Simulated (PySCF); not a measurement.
# GaSiH4OF (SMILES [OH][GaH][SiH2]F): HF/def2-SVP

What is the vertical ionisation energy of GaSiH4OF at HF/def2-SVP? 

The calculation is run with PySCF 2.14.0.

## 1. Starting point

GaSiH4OF: 8 atoms, total charge 0, spin state singlet. As SMILES, `[OH][GaH][SiH2]F`. The shape is that of a PBE0-D4/def2-TZVP optimisation. This is one conformer, not always the lowest.

Bond lengths: O1–Ga2 1.790 Å, Ga2–Si3 2.420 Å, Si3–F4 1.613 Å, O1–H5 0.960 Å, Ga2–H6 1.562 Å, Si3–H7 1.488 Å, Si3–H8 1.488 Å. Angles: O1–Ga2–Si3 116.0°, Ga2–Si3–F4 107.9°, O1–Ga2–H6 113.5°, Si3–Ga2–H6 130.5°, Ga2–O1–H5 113.9°, Ga2–Si3–H7 113.0°, Ga2–Si3–H8 113.0°, F4–Si3–H7 107.4°, F4–Si3–H8 107.4°, H7–Si3–H8 107.8°.

## 2. A single-point energy at HF/def2-SVP

Input file job.py:

```python
from pyscf import gto, scf

system = gto.Mole()
system.atom = '''
O   -2.152600   0.668300   0.454500
Ga  -0.411400   1.077100   0.391700
Si   1.066700  -0.691400  -0.347100
F    0.165400  -1.990600  -0.663200
H   -2.350300  -0.231700   0.185400
H   -0.099500   2.542900   0.831400
H    2.066800  -1.082700   0.683500
H    1.806900  -0.348800  -1.592100
'''
system.verbose = 3
system.basis = 'def2-svp'
system.max_memory = 1860
system.charge = 0
system.build()

mf = scf.RHF(system)
mf.conv_tol = 1e-10
mf.kernel()
if not mf.converged:
    mf = mf.newton().run(mf.mo_coeff, mf.mo_occ)

e_final = mf.e_tot
print(f'total energy: {e_final:.8f} hartree')
```

Started as:

```
$ OMP_NUM_THREADS=1 python job.py
```

Output:

```text
converged SCF energy = -2388.40345104129
total energy: -2388.40345104 hartree
```

It took 1.9 s on 1 thread of Arm Neoverse V2, shared host; peak memory 0.19 GiB.

## 3. The doublet cation at the same level

Input file input.xyz:

```xyz
8

O     -2.152600     0.668300     0.454500
Ga    -0.411400     1.077100     0.391700
Si     1.066700    -0.691400    -0.347100
F      0.165400    -1.990600    -0.663200
H     -2.350300    -0.231700     0.185400
H     -0.099500     2.542900     0.831400
H      2.066800    -1.082700     0.683500
H      1.806900    -0.348800    -1.592100
```

Input file input.py:

```python
from pyscf import gto, scf

mol = gto.Mole()
mol.atom = 'input.xyz'
mol.spin = 1
mol.basis = 'def2-svp'
mol.verbose = 3
mol.max_memory = 1860
mol.charge = 1
mol.build()

mf = scf.UHF(mol)
mf.conv_tol = 1e-10
mf.kernel()
if not mf.converged:
    mf = mf.newton().run(mf.mo_coeff, mf.mo_occ)

e_tot = mf.e_tot
print(f'total energy: {e_tot:.8f} hartree')
```

Started as:

```
$ OMP_NUM_THREADS=1 python input.py
```

Output:

```text
converged SCF energy = -2388.04802139962  <S^2> = 0.78161229  2S+1 = 2.0313663
total energy: -2388.04802140 hartree
```

It took 3.3 s on 1 thread of Arm Neoverse V2, shared host; peak memory 0.19 GiB.

## 4. What came out

Level: HF/def2-SVP.

| quantity | value |
| --- | --- |
| singlet GaSiH4OF: total energy | -2388.40345 Eh |
| singlet GaSiH4OF: dipole moment | 1.92 D |
| singlet GaSiH4OF: HOMO energy | -10.57 eV |
| singlet GaSiH4OF: LUMO energy | 1.13 eV |
| singlet GaSiH4OF: HOMO–LUMO gap | 11.70 eV |
| doublet cation: total energy | -2388.04802 Eh |
| doublet cation: HOMO energy (highest over α and β) | -17.84 eV |
| doublet cation: LUMO energy (lowest over α and β) | -8.78 eV |
| doublet cation: ⟨S²⟩ | 0.782 |
| vertical ionisation energy (to the doublet cation) | 9.672 eV |

The vertical ionisation energy comes to 9.67 eV (223 kcal/mol). −ε(HOMO) before ionisation, 10.57 eV, is 0.90 eV above this ionisation energy.
